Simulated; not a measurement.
**ScS: response to strain**

Aim: deform ScS (equal xx and yy strain of -1 %) and compute stress, forces and field gradients with LAPW, PAW and all-electron datasets made for the crystal.

Computed with an electronic-structure code (DFT LDA, scalar-relativistic, unless a step's input says otherwise).

**1. Starting point**

The structure is cubic, space group Fm-3m (No. 225). Conventional cell: a = 5.166 Å, b = 5.166 Å, c = 5.166 Å, α = 90.00°, β = 90.00°, γ = 90.00°. Sc (site symmetry m-3m) is surrounded by 6 S at 2.58 Å. Around S (site symmetry m-3m) lie 6 Sc at 2.58 Å.

Structure file:

```cif
data_structure
_symmetry_space_group_name_H-M 'Fm-3m'
_symmetry_Int_Tables_number 225
_cell_length_a 5.1660
_cell_length_b 5.1660
_cell_length_c 5.1660
_cell_angle_alpha 90.000
_cell_angle_beta 90.000
_cell_angle_gamma 90.000
_cell_volume 137.87
loop_
_atom_site_label
_atom_site_type_symbol
_atom_site_symmetry_multiplicity
_atom_site_Wyckoff_symbol
_atom_site_fract_x
_atom_site_fract_y
_atom_site_fract_z
_atom_site_occupancy
Sc1 Sc 4 b 0.50000 0.00000 0.00000 1
S1 S 4 a 0.00000 0.00000 0.00000 1
```

The file gives the conventional cell by its symmetry; the runs use the cell typed in the input.

Atoms are numbered in the order of the input: Sc1, S2.

**2. After the deformation**

Space group Fm-3m before, I4/mmm after.

**3. LAPW, all electrons**

Contents of input.yaml:

```yaml
crystal:
  lattice:
    - [0.0, 2.55717, 2.583]
    - [2.55717, 0.0, 2.583]
    - [2.55717, 2.55717, 0.0]
  atoms:
    - { symbol: Sc, position: [0.5, 0.5, 0.5] }
    - { symbol: S, position: [0.0, 0.0, 0.0] }
kpoints:
  mp_grid: { grid: [10, 10, 10] }
  band_path:
    path:
      - [0.0, 0.0, 0.0]
      - [0.0, 0.5, 0.5]
      - [0.25, 0.75, 0.5]
      - [0.0, 0.5, 0.0]
      - [0.0, 0.0, 0.0]
      - [0.5, 0.5, 0.0]
      - [0.3725125, 0.6274875, 0.0]
      - [-0.3725125, 0.3725125, 0.0]
      - [0.0, 0.0, 0.0]
    npoints: 5
scf:
  occupations: { method: fermi_dirac, width: 0.02 }
hamiltonian:
  xc: lda
  pseudopotentials: { kind: all_electron, lapw: { basis_error: 0.00025 } }
output:
  forces: true
  stress: true
  eigenvalues: true
```

On the command line:

```console
dft run input.yaml --threads 1 --pin off --max-ram 3072MiB --backend cpu --events-out ev --progress --plain --runs-dir out
```

**4. Frozen-core PAW**

Contents of input.yaml:

```yaml
crystal:
  lattice:
    - [0.0, 2.55717, 2.583]
    - [2.55717, 0.0, 2.583]
    - [2.55717, 2.55717, 0.0]
  atoms:
    - { symbol: Sc, position: [0.5, 0.5, 0.5] }
    - { symbol: S, position: [0.0, 0.0, 0.0] }
kpoints:
  mp_grid: { grid: [10, 10, 10] }
scf:
  occupations: { method: fermi_dirac, width: 0.02 }
hamiltonian:
  xc: lda
  pseudopotentials: { kind: paw }
output:
  forces: true
  stress: true
  eigenvalues: true
  efg: { contact_densities: true }
  write_density: true
  write_potential: true
  elf: true
  volumetric_format: npy
```

**5. All-electron PAW on datasets made for the crystal**

input.yaml, as its differences from that of step 4:

```diff
@@ -14,3 +14,3 @@
   xc: lda
-  pseudopotentials: { kind: paw }
+  pseudopotentials: { kind: all_electron, datasets: crystal }
 output:
@@ -20,5 +20 @@
   efg: { contact_densities: true }
-  write_density: true
-  write_potential: true
-  elf: true
-  volumetric_format: npy
```

(Steps that only read results are left out.)

What does the calculation give? Wanted: pressure; largest shear or deviatoric stress.

As calculated:

```
                                 quantity                                              value
                                 pressure  LAPW -2.21, PAW -2.23, crystal datasets -2.21 GPa
largest shear or deviatoric stress (LAPW)                                           1.55 GPa
```

The largest part of the stress beyond the pressure is 1.55 GPa in size, in the zz component; the atoms are carried along and not relaxed. No run of the undeformed cell stands beside it, so the pressure holds what the given cell had before the change. PAW: stress within 0.02 GPa of LAPW. Crystal datasets: stress within 0.01 GPa of LAPW.

Timing: 3 timed runs behind this (inputs of 2 atoms) needed 4.7 to 20 s of wall time each, on one thread of Arm Neoverse V2. The hosts were shared, so the times are rough. The program was a development build.
